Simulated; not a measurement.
# SrV: one candidate structure

Where does SrV go from the start given, AuCd (B19) type (Pmma, No. 51)?

Method: DFT PBE, scalar-relativistic, plane waves, PAW.

## Step 1: The structure to begin with

Symmetry: Pmma, No. 51, orthorhombic system. The conventional cell has a = 5.131 Å, b = 3.396 Å, c = 5.239 Å, α = 90.00°, β = 90.00°, γ = 90.00°. Sr (site symmetry mm2) is surrounded by 8 V at 3.12 to 3.15 Å and 4 Sr at 3.23 to 3.40 Å. V (site symmetry mm2) has 8 Sr at 3.12 to 3.15 Å and 4 V at 3.23 to 3.40 Å as nearest neighbours.

As a file:

```xyz
4
Lattice="5.1312 0.0000 0.0000 0.0000 3.3957 0.0000 0.0000 0.0000 5.2390" Properties=species:S:1:pos:R:3 pbc="T T T"
Sr    3.8484    0.0000    3.5992
Sr    1.2828    0.0000    1.6398
V     3.8484    1.6978    0.9849
V     1.2828    1.6978    4.2541
```

## Step 2: A first look at the start

The input, input.yaml:

```yaml
crystal:
  lattice:
    - [5.1312360771, 0.0, 0.0]
    - [0.0, 3.3956709334, 0.0]
    - [0.0, 0.0, 5.2390351543]
  atoms:
    - { symbol: Sr, position: [0.75, 0.0, 0.687] }
    - { symbol: Sr, position: [0.25, 0.0, 0.313] }
    - { symbol: V, position: [0.75, 0.5, 0.188], spin: 2.0 }
    - { symbol: V, position: [0.25, 0.5, 0.812], spin: 2.0 }
basis:
  ecutwfc: 420
kpoints:
  mp_grid: { grid: [4, 6, 4] }
hamiltonian:
  xc: pbe
scf:
  occupations: { method: gaussian, width: 0.1 }
  lower_state_search: "off"
output:
  forces: true
  stress: true
  eigenvalues: true
  populations: true
magnetization:
  spin_polarized: true
```

Run with:

```sh
> dft run input.yaml --threads 1 --pin off --max-ram 2560MiB --backend cpu --events-out ev --progress --plain --runs-dir out
```

The program printed, cut to the lines that bear on the results:

```text
Warning: RAYON_NUM_THREADS=1 ignored (pool sized by the plan → 1); use --threads N
[...]
Pseudopotentials: kind: paw
Pseudopotential: Sr, paw, valence charge 10, recommended cutoff 420 eV (normal), Sr.paw
Pseudopotential: V, paw, valence charge 13, recommended cutoff 420 eV (normal), V.paw
Functional definition: PBE
[...]
Crystal: 4 atoms, lattice volume = 91.285 Å³
Basis set: ecut = 420 eV, 1819 PW (Γ), exchange–correlation on 72×48×72 points (8 copies of the dense FFT grid, shifted against one another)
Bands: 30, of which v1, the nominal top of the filled ones, is band 23 counted from 1 (22 counted from 0)
Symmetry: 8 space group operations
Space group: Pmma (ITA 51), of the structure as read, at distance tolerance 4.5e-5 Å
Magnetic group: BNS 51.289 (UNI 387), of the structure as read, at distance tolerance 4.5e-5 Å
k-points: 36 of 96
[...]
Starting moments: Σ|m| = 4 μB on 2 of 4 sites
[...]
SCF iter   1: F=—  HF=-12907.277105 eV  |F-HF|=—  |Δ(HF+E_count)|=         —  Δρ=1.53e-2 (↑1.53e-2 ↓1.48e-2)  dr2=2.54e-1  dr2_m=1.46e-1  M=4.877 μB ∫|m|=4.892 μB  β_m=1.00  ethr=5.62e-4  ⟨swp⟩=1.0  Hψ=12493  notcnv=0
[...]
spin=Collinear: Kerker preconditioning applied to the charge; magnetization (m = ρ↑ − ρ↓) channel mixes plain (no charge-response kernel on spin).
[...]
SCF converged after 20 iterations
an eigenvalue changed by more than its tolerance at an iteration that met the thresholds in force, so the SCF went on 1 time: the last check found none over its tolerance
Magnetization: 6.6621 μB (26.3311 up, 19.6689 down)
Absolute magnetization: 6.6704 μB (∫|ρ↑−ρ↓|, with the PAW one-centre terms)
Spin contamination: 0.0902 ħ² per cell (⟨S²⟩ above its minimum at these occupations)
Per-site moments (μB) at R_I (Å): [(0.1313125030380035, 1.2858557006545759), (0.13131250303800293, 1.2858557006545757), (2.702436544650852, 1.2858557006545759), (2.70243654465085, 1.2858557006545757)]
Free energy (F): -12907.751566 eV
[...]
E sigma→0 (E₀):  -12907.735542 eV
Entropy (-TS):   -0.032048 eV (-8.012 meV/atom)
Fermi energy:    11.395694 eV
[...]
--- Forces (eV/Å), atoms counted from 1 ---
  atom   1  Sr     0.00000000     0.00000000     0.70182150
  atom   2  Sr     0.00000000    -0.00000000    -0.70182150
  atom   3  V      0.00000000    -0.00000000    -0.53029644
  atom   4  V      0.00000000     0.00000000     0.53029644
[...]
--- Stress (GPa, compression-positive) ---
       13.394818      -0.000000       0.000000
       -0.000000      13.117598       0.000000
        0.000000       0.000000      11.673788
  P = ⅓ Tr σ = 12.7287 GPa (127.287 kbar)
--- Band table (eV; the first three rows and the last of 72) ---
[...]
--- Löwdin populations: 4 sites ---
  site symbol       q [e]    m [muB]
     0     Sr      8.8780     0.0076
     1     Sr      8.8780     0.0076
     2      V     13.3562     3.1082
     3      V     13.3562     3.1082
  spilling = 0.033294 (of n_electrons = 46.000000)
```

Wall time 27 s (1 thread of Arm Neoverse V1, shared host); peak memory 0.42 GiB.

By site:

| atom | moment in the atom's sphere (μB) | Löwdin electrons |
| --- | --- | --- |
| Sr1 | 0.13 | 8.88 |
| Sr2 | 0.13 | 8.88 |
| V3 | 2.70 | 13.36 |
| V4 | 2.70 | 13.36 |

The Löwdin counts miss 1.53 of the 46 electrons, which the atomic orbitals do not span, so they are no charges.

From the probe: pressure 12.7 GPa, largest force 0.70 eV/Å, gap on this mesh none (metal). With stress or forces this large, a rough relaxation on a coarse mesh goes ahead of the careful one.

## Step 3: Rough relaxation on the coarse mesh

The input, input.yaml:

```yaml
crystal:
  lattice:
    - [5.1312360771, 0.0, 0.0]
    - [0.0, 3.3956709334, 0.0]
    - [0.0, 0.0, 5.2390351543]
  atoms:
    - { symbol: Sr, position: [0.75, 0.0, 0.687], spin: 0.14 }
    - { symbol: Sr, position: [0.25, 0.0, 0.313], spin: 0.14 }
    - { symbol: V, position: [0.75, 0.5, 0.188], spin: 2.97 }
    - { symbol: V, position: [0.25, 0.5, 0.812], spin: 2.97 }
basis:
  ecutwfc: 420
kpoints:
  mp_grid: { grid: [4, 6, 4] }
hamiltonian:
  xc: pbe
scf:
  occupations: { method: gaussian, width: 0.1 }
  lower_state_search: "off"
output:
  forces: true
  stress: true
  eigenvalues: true
  populations: true
magnetization:
  spin_polarized: true
relax:
  adjacent_minimum: "off"
  f_tol: 0.04
  max_steps: 70
  cell: { stress_tol: 0.4 }
```

Run with:

```sh
> dft run input.yaml --threads 1 --pin off --max-ram 2560MiB --backend cpu --events-out ev --progress --plain --runs-dir out
```

The program printed:

```text
Warning: RAYON_NUM_THREADS=1 ignored (pool sized by the plan → 1); use --threads N
Engine: dft, aarch64-unknown-linux-gnu
[... 4 set-up lines as earlier in the session ...]
  parameter kappa = 0.804
  parameter beta = 0.06672455060314922
  exchange = pbe_x(kappa = kappa, mu = beta*pi^2/3)
  correlation = pbe_c(beta = beta)
Crystal: 4 atoms, lattice volume = 91.285 Å³
Basis set: ecut = 420 eV, 1819 PW (Γ), exchange–correlation on 72×48×72 points (8 copies of the dense FFT grid, shifted against one another)
Bands: 32, of which v1, the nominal top of the filled ones, is band 23 counted from 1 (22 counted from 0)
[... 2 set-up lines as earlier in the session ...]
Magnetic group: BNS 51.289 (UNI 387), of the structure as read, at distance tolerance 4.5e-5 Å
k-points: 36 of 96
Non-local potential: Sr, projectors of the file, l = 0: 3, l = 1: 2, l = 2: 2
Non-local potential: V, projectors of the file, l = 0: 3, l = 1: 2, l = 2: 3, l = 3: 1
PAW form: soft (Blöchl's): semilocal exchange-correlation on the pseudo side does not see the compensation charge
PAW one-centre angular grid: Sr, 110 points (default); XC on 64 Gauss nodes
PAW one-centre angular grid: V, 590 points (default); XC on 64 Gauss nodes
Initial density: superposition of atomic densities (chi_scale 0.1, normalization cell)
Starting moments: Σ|m| = 6.22 μB on 4 of 4 sites
Initial wavefunctions: pseudopotential atomic-orbital guess
Functional: x = pbe(κ = 0.804, μ = 0.2195149727645171), c = pbe(β = 0.06672455060314922)
SCF iter   1: F=—  HF=-12907.226159 eV  |F-HF|=—  |Δ(HF+E_count)|=         —  Δρ=3.39e-2 (↑2.09e-2 ↓3.39e-2)  dr2=1.67e0  dr2_m=3.97e-1  M=6.834 μB ∫|m|=6.837 μB  β_m=0.30  ethr=3.10e-3  ⟨swp⟩=6.7  Hψ=10681  notcnv=0
preconditioner: auto → Kerker (q_TF=auto, 2.434 Å⁻¹)  [metal: Δε(μ)=0.004 eV  Ē_g=9.907 eV  σ=0.100 eV  W_gap=0.02  n_scr=20 (ndim 8)  ℏωp=19.8 eV  f_vac=0.000  D(μ)=7.78/eV (n_scr^D=96)]
spin=Collinear: Kerker preconditioning applied to the charge; magnetization (m = ρ↑ − ρ↓) channel mixes plain (no charge-response kernel on spin).
SCF iter   2: F=—  HF=-12907.391733 eV  |F-HF|=—  |Δ(HF+E_count)|=   1.66e-1  Δρ=3.06e-2 (↑3.06e-2 ↓2.34e-2)  dr2=1.24e-1  dr2_m=5.92e-1  M=6.382 μB ∫|m|=6.388 μB  β_m=0.30  ethr=3.10e-3  ⟨swp⟩=2.3  Hψ=3718  notcnv=0  defer=110
SCF iter   3: F=—  HF=-12907.545970 eV  |F-HF|=—  |Δ(HF+E_count)|=   1.54e-1  Δρ=1.92e-2 (↑1.92e-2 ↓1.75e-2)  dr2=8.43e-2  dr2_m=2.66e-1  M=6.508 μB ∫|m|=6.515 μB  β_m=0.30  ethr=2.69e-4  ⟨swp⟩=2.1  Hψ=3219  notcnv=0  defer=110
SCF iter   4: F=—  HF=-12907.617635 eV  |F-HF|=—  |Δ(HF+E_count)|=   7.17e-2  Δρ=1.40e-2 (↑1.20e-2 ↓1.40e-2)  dr2=8.71e-3  dr2_m=1.39e-1  M=6.528 μB ∫|m|=6.535 μB  β_m=0.30  ethr=1.83e-4  ⟨swp⟩=2.2  Hψ=4050  notcnv=0  defer=110
SCF iter   5: F=—  HF=-12907.673024 eV  |F-HF|=—  |Δ(HF+E_count)|=   5.54e-2  Δρ=1.27e-2 (↑1.27e-2 ↓9.79e-3)  dr2=1.21e-2  dr2_m=1.05e-1  M=6.482 μB ∫|m|=6.490 μB  β_m=0.30  ethr=1.89e-5  ⟨swp⟩=2.0  Hψ=3468  notcnv=0  defer=110
SCF iter   6: F=—  HF=-12907.703867 eV  |F-HF|=—  |Δ(HF+E_count)|=   3.08e-2  Δρ=7.62e-3 (↑7.62e-3 ↓7.41e-3)  dr2=2.31e-4  dr2_m=4.71e-2  M=6.540 μB ∫|m|=6.548 μB  β_m=0.30  ethr=1.89e-5  ⟨swp⟩=2.0  Hψ=3509  notcnv=0  defer=110
Mixer restart at iter 6: flushing history
spin-set hold released at iteration 6 (site moments contracting): the magnetisation degrees of freedom join the quasi-Newton model from the next iteration; the mixer history was flushed
SCF iter   7: F=—  HF=-12907.722595 eV  |F-HF|=—  |Δ(HF+E_count)|=   1.87e-2  Δρ=5.79e-3 (↑5.79e-3 ↓5.44e-3)  dr2=2.31e-4  dr2_m=2.63e-2  M=6.559 μB ∫|m|=6.568 μB  β_m=0.65  ethr=5.02e-7  ⟨swp⟩=2.4  Hψ=3945  notcnv=0  defer=110
SCF iter   8: F=—  HF=-12907.750634 eV  |F-HF|=—  |Δ(HF+E_count)|=   2.80e-2  Δρ=1.28e-3 (↑1.28e-3 ↓5.21e-4)  dr2=1.31e-3  dr2_m=5.12e-4  M=6.644 μB ∫|m|=6.653 μB  β_m=0.79  ethr=5.01e-7  ⟨swp⟩=3.6  Hψ=5439  notcnv=0  defer=110
SCF iter   9: F=—  HF=-12907.751107 eV  |F-HF|=—  |Δ(HF+E_count)|=   4.74e-4  Δρ=7.51e-4 (↑7.51e-4 ↓3.53e-4)  dr2=6.73e-4  dr2_m=1.40e-4  M=6.635 μB ∫|m|=6.644 μB  β_m=0.80  ethr=5.01e-7  ⟨swp⟩=2.0  Hψ=4068  notcnv=0  defer=108
SCF iter  10: F=—  HF=-12907.751413 eV  |F-HF|=—  |Δ(HF+E_count)|=   3.06e-4  Δρ=2.14e-4 (↑2.14e-4 ↓1.98e-4)  dr2=4.32e-5  dr2_m=2.36e-5  M=6.651 μB ∫|m|=6.660 μB  β_m=0.90  ethr=5.01e-7  ⟨swp⟩=2.2  Hψ=3539  notcnv=0  defer=108
SCF iter  11: F=—  HF=-12907.751545 eV  |F-HF|=—  |Δ(HF+E_count)|=   1.32e-4  Δρ=8.60e-5 (↑7.42e-5 ↓8.60e-5)  dr2=1.11e-5  dr2_m=2.82e-6  M=6.658 μB ∫|m|=6.666 μB  β_m=0.85  ethr=9.40e-8  ⟨swp⟩=2.2  Hψ=3680  notcnv=0  defer=108
SCF iter  12: F=—  HF=-12907.751564 eV  |F-HF|=—  |Δ(HF+E_count)|=   1.92e-5  Δρ=2.56e-5 (↑1.58e-5 ↓2.56e-5)  dr2=1.16e-6  dr2_m=1.92e-7  M=6.661 μB ∫|m|=6.669 μB  β_m=0.93  ethr=2.41e-8  ⟨swp⟩=2.4  Hψ=3688  notcnv=0  defer=108
SCF iter  13: F=-12907.751566 eV  HF=-12907.751566 eV  |F-HF|=7.03e-9  |Δ(HF+E_count)|=   1.70e-6  Δρ=6.34e-6 (↑6.34e-6 ↓4.01e-6)  dr2=4.87e-8  dr2_m=1.38e-8  M=6.662 μB ∫|m|=6.670 μB  ethr=2.17e-10  ⟨swp⟩=7.8  Hψ=12272  notcnv=0
SCF 1 converged in 13 iterations: F = -12907.751566 eV  dr2 = 4.87e-8
relax step   1: F+E_penalty+E_count = -12907.75156601 eV  Δ(F+E_penalty+E_count) = +0.000e0 eV  max|allowed force component| = 7.018e-1 eV/Å  Δτ_max = 0.0000 Å  P = +12.729 GPa  Ω = 91.285 Å³  (13 SCF iters, dr2 threshold 1.00e-7 eV, accepted)
[... from here on, the SCF cycles and remarks between the steps are left out ...]
relax step   2: F+E_penalty+E_count = -12908.57915115 eV  Δ(F+E_penalty+E_count) = -8.276e-1 eV  max|allowed force component| = 9.254e-2 eV/Å  Δτ_max = 0.0757 Å  P = +6.127 GPa  Ω = 104.457 Å³  energy of the carried Pulay correction = -1.535e-3 eV  (10 SCF iters, dr2 threshold 4.00e-7 eV, accepted)
relax step   3: F+E_penalty+E_count = -12908.91906809 eV  Δ(F+E_penalty+E_count) = -3.399e-1 eV  max|allowed force component| = 1.332e-1 eV/Å  Δτ_max = 0.0239 Å  P = +2.039 GPa  Ω = 117.646 Å³  energy of the carried Pulay correction = -2.879e-3 eV  (11 SCF iters, dr2 threshold 4.00e-7 eV, accepted)
relax step   4: F+E_penalty+E_count = -12909.03138210 eV  Δ(F+E_penalty+E_count) = -1.123e-1 eV  max|allowed force component| = 1.843e-1 eV/Å  Δτ_max = 0.1286 Å  P = -0.673 GPa  Ω = 127.416 Å³  energy of the carried Pulay correction = -3.772e-3 eV  (9 SCF iters, dr2 threshold 4.00e-7 eV, accepted)
relax step   5: F+E_penalty+E_count = -12909.07156720 eV  Δ(F+E_penalty+E_count) = -4.019e-2 eV  max|allowed force component| = 1.498e-1 eV/Å  Δτ_max = 0.1398 Å  P = -0.834 GPa  Ω = 127.604 Å³  energy of the carried Pulay correction = -3.788e-3 eV  (9 SCF iters, dr2 threshold 4.00e-7 eV, accepted)
relax step   6: F+E_penalty+E_count = -12909.08748294 eV  Δ(F+E_penalty+E_count) = -1.592e-2 eV  max|allowed force component| = 2.464e-2 eV/Å  Δτ_max = 0.0863 Å  P = +0.605 GPa  Ω = 122.611 Å³  energy of the carried Pulay correction = -3.343e-3 eV  (8 SCF iters, dr2 threshold 4.00e-7 eV, accepted)
relax step   7: F+E_penalty+E_count = -12909.09297844 eV  Δ(F+E_penalty+E_count) = -5.495e-3 eV  max|allowed force component| = 1.970e-3 eV/Å  Δτ_max = 0.0065 Å  P = +0.032 GPa  Ω = 124.448 Å³  energy of the carried Pulay correction = -3.509e-3 eV  (6 SCF iters, dr2 threshold 4.00e-7 eV, accepted)
relax step   8: F+E_penalty+E_count = -12909.13651773 eV  Δ(F+E_penalty+E_count) = -4.354e-2 eV  max|allowed force component| = 1.913e-3 eV/Å  Δτ_max = 0.0000 Å  P = +0.720 GPa  Ω = 124.448 Å³  stress off target by 1.01e0 GPa  SCF on the basis re-selected at this cell (its energy is not comparable with the rows above)  (8 SCF iters)
relax step   9: F+E_penalty+E_count = -12909.14480237 eV  Δ(F+E_penalty+E_count) = -8.285e-3 eV  max|allowed force component| = 1.119e-3 eV/Å  Δτ_max = 0.0010 Å  P = +0.155 GPa  Ω = 126.897 Å³  energy of the carried Pulay correction = -2.824e-4 eV  (7 SCF iters, dr2 threshold 4.00e-7 eV, accepted)
relax step  10: F+E_penalty+E_count = -12909.14505259 eV  Δ(F+E_penalty+E_count) = -2.502e-4 eV  max|allowed force component| = 1.124e-3 eV/Å  Δτ_max = 0.0000 Å  P = +0.151 GPa  Ω = 126.897 Å³  stress off target by 2.18e-1 GPa  SCF on the basis re-selected at this cell (its energy is not comparable with the rows above)  (5 SCF iters)
basis re-selected at this cell: Δ(F+E_penalty+E_count) = -2.502e-4 eV, ΔP = -0.004 GPa vs the last step (what re-selecting the basis moved, of the pressure what is left beyond the Pulay correction that the steps carried, after the strain that the cell walked since its last selection, with what the two solves' SCF thresholds leave and, on support functions, any second-order correction that the steps lacked; it is no measure of the basis error at this ecutwfc). This SCF's stress stands 2.18e-1 GPa from its target on what of the cell is left free (relax.cell.stress_tol is 4.00e-1 GPa) and its largest allowed force component is 1.12e-3 eV/Å (relax.f_tol is 4.00e-2 eV/Å): within both
SCF converged after 5 iterations
Magnetization: 9.3423 μB (27.6711 up, 18.3289 down)
Absolute magnetization: 9.3423 μB (∫|ρ↑−ρ↓|, with the PAW one-centre terms)
Spin contamination: 0.0191 ħ² per cell (⟨S²⟩ above its minimum at these occupations)
Per-site moments (μB) at R_I (Å): [(0.2746489686973796, 1.4246769446496297), (0.2746489686973796, 1.4246769446496297), (3.4965373388497407, 1.4246769446496297), (3.4965373388497407, 1.4246769446496297)]
Free energy (F): -12909.145053 eV
Harris-Foulkes:  -12909.145053 eV  (|F-HF|=1.76e-10)
Internal energy: -12909.131766 eV  (E = F + TS)
E sigma→0 (E₀):  -12909.138409 eV
Entropy (-TS):   -0.013287 eV (-3.322 meV/atom)
Fermi energy:    7.598942 eV
--- Per-component energies (eV) ---
  E_band       = -708.027660
  E_kinetic    = 1153.958259
  E_local      = -4264.332209  (includes V_loc(G=0)·N_el)
  E_nonlocal   = 329.736726
  E_hartree    = 1604.071840
  E_xc         = -599.891358
  E_vxc        = -644.641443  (∫ρ·V_xc dr)
  E_paw        = -7624.428455  (= ΣΔE_a)
  E_vpaw       = -490.890934  (= ΣTr[D̂ρ^β])
  E_aug_tail   = 0.000538  (compensation charges beyond the density's cutoff)
  E_ewald      = -3508.247106
  E_smearing   = -0.013287  (= −TS)
  E_closure    = -0.000000  (closes the sum)
  Σ components = -12909.145053   (vs F -12909.145053, Δ=0.00e0)
--- Forces (eV/Å), atoms counted from 1 ---
  atom   1  Sr    -0.00000000    -0.00000000    -0.00058756
  atom   2  Sr     0.00000000     0.00000000     0.00058756
  atom   3  V      0.00000000    -0.00000000    -0.00112357
  atom   4  V     -0.00000000     0.00000000     0.00112357
  max |Σ_I F_I| component: 2.17e-19 eV/Å
--- Stress (GPa, compression-positive) ---
        0.129470      -0.000000      -0.000000
       -0.000000       0.218279      -0.000000
       -0.000000      -0.000000       0.106036
  P = ⅓ Tr σ = 0.1513 GPa (1.513 kbar)
--- Band table (eV; the first three rows and the last of 72) ---
  k-point 0 ↑: bands = ["-56.9419", "-56.9415", "-30.8361", "-30.8352", "-30.8339", "-30.8339", "-30.8289", "-30.8288", "-27.6371", "-27.6128", "-9.8094", "-9.8094", "-9.6110", "-9.6107", "-9.5937", "-9.5528", "2.7473", "5.3178", "6.0142", "6.3457", "6.3675", "7.0150", "7.0157", "7.4379", "7.4647", "7.4659", "8.0365", "8.0404", "8.2087", "8.3230", "10.3351", "10.3359"]
[... 3 lines left out ...]
--- Relaxed structure (8 steps of the walk, 8 accepted, 2 SCFs on fresh bases) ---
  F+E_penalty+E_count = -12909.14505259 eV   max|allowed force component| = 1.124e-3 eV/Å   (the final SCF, on the basis selected at the relaxed cell)
  cell:  # Å, volume = 126.8972 Å³
    - [5.667097077046485, -1.4650331432943594e-32, -5.267534897238146e-33]
    - [-9.695072271872287e-33, 3.9494165462632225, 4.623344246043605e-17]
    - [-5.3781973950279556e-33, 7.133159693775252e-17, 5.6696805937370325]
  atoms:
    - { symbol: Sr, position: [0.7500000000000001, 5.406366144836274e-18, 0.7501247258852126] }
    - { symbol: Sr, position: [0.25, -5.406366144836277e-18, 0.24987527411478777] }
    - { symbol: V, position: [0.7500000000000001, 0.5, 0.2502223420663447] }
    - { symbol: V, position: [0.25, 0.5, 0.7497776579336555] }
--- Löwdin populations: 4 sites ---
  site symbol       q [e]    m [muB]
     0     Sr      9.0174     0.1429
     1     Sr      9.0174     0.1429
     2      V     13.2351     3.9478
     3      V     13.2351     3.9478
  spilling = 0.032500 (of n_electrons = 46.000000)
```

Run time: 2.7 min. Hardware: 1 thread of Arm Neoverse V1, shared host; peak memory 0.52 GiB.

Step by step:

| step | energy from step 1 (eV/cell) | largest force component (eV/Å) | pressure (GPa) | volume (Å³) |
| --- | --- | --- | --- | --- |
| 1 | 0.0000 | 0.7018 | 12.73 | 91.28 |
| 2 | -0.8276 | 0.0925 | 6.13 | 104.46 |
| 3 | -1.1675 | 0.1332 | 2.04 | 117.65 |
| 4 | -1.2798 | 0.1843 | -0.67 | 127.42 |
| 5 | -1.3200 | 0.1498 | -0.83 | 127.60 |
| 6 | -1.3359 | 0.0246 | 0.61 | 122.61 |
| 7 | -1.3414 | 0.0020 | 0.03 | 124.45 |
| 8 | -1.3850 | 0.0019 | 0.72 | 124.45 |
| 9 | -1.3932 | 0.0011 | 0.16 | 126.90 |
| 10 | -1.3935 | 0.0011 | 0.15 | 126.90 |

Step 1 is the start. Steps 8, 10 each repeat the geometry before them on a plane-wave basis chosen anew, so the energy can jump there without any move.

|  | before | after | change |
| --- | --- | --- | --- |
| a (Å) | 5.131 | 5.667 | +10.4 % |
| b (Å) | 3.396 | 3.949 | +16.3 % |
| c (Å) | 5.239 | 5.670 | +8.2 % |
| volume (Å³/atom) | 22.82 | 31.72 | +39.0 % |
| shortest distance (Å) | 3.117 | 3.454 | +10.8 % |
| space group (0.01 Å) | Pmma | P4/mmm | changed |

The run keeps the 8 symmetry operations of the start, so it could not have lowered the symmetry.

Per atom:

| atom | moment in the atom's sphere (μB) | Löwdin electrons |
| --- | --- | --- |
| Sr1 | 0.27 | 9.02 |
| Sr2 | 0.27 | 9.02 |
| V3 | 3.50 | 13.24 |
| V4 | 3.50 | 13.24 |

The Löwdin counts miss 1.49 of the 46 electrons, which the atomic orbitals do not span, so they are no charges.

[end of part 1 of 2]
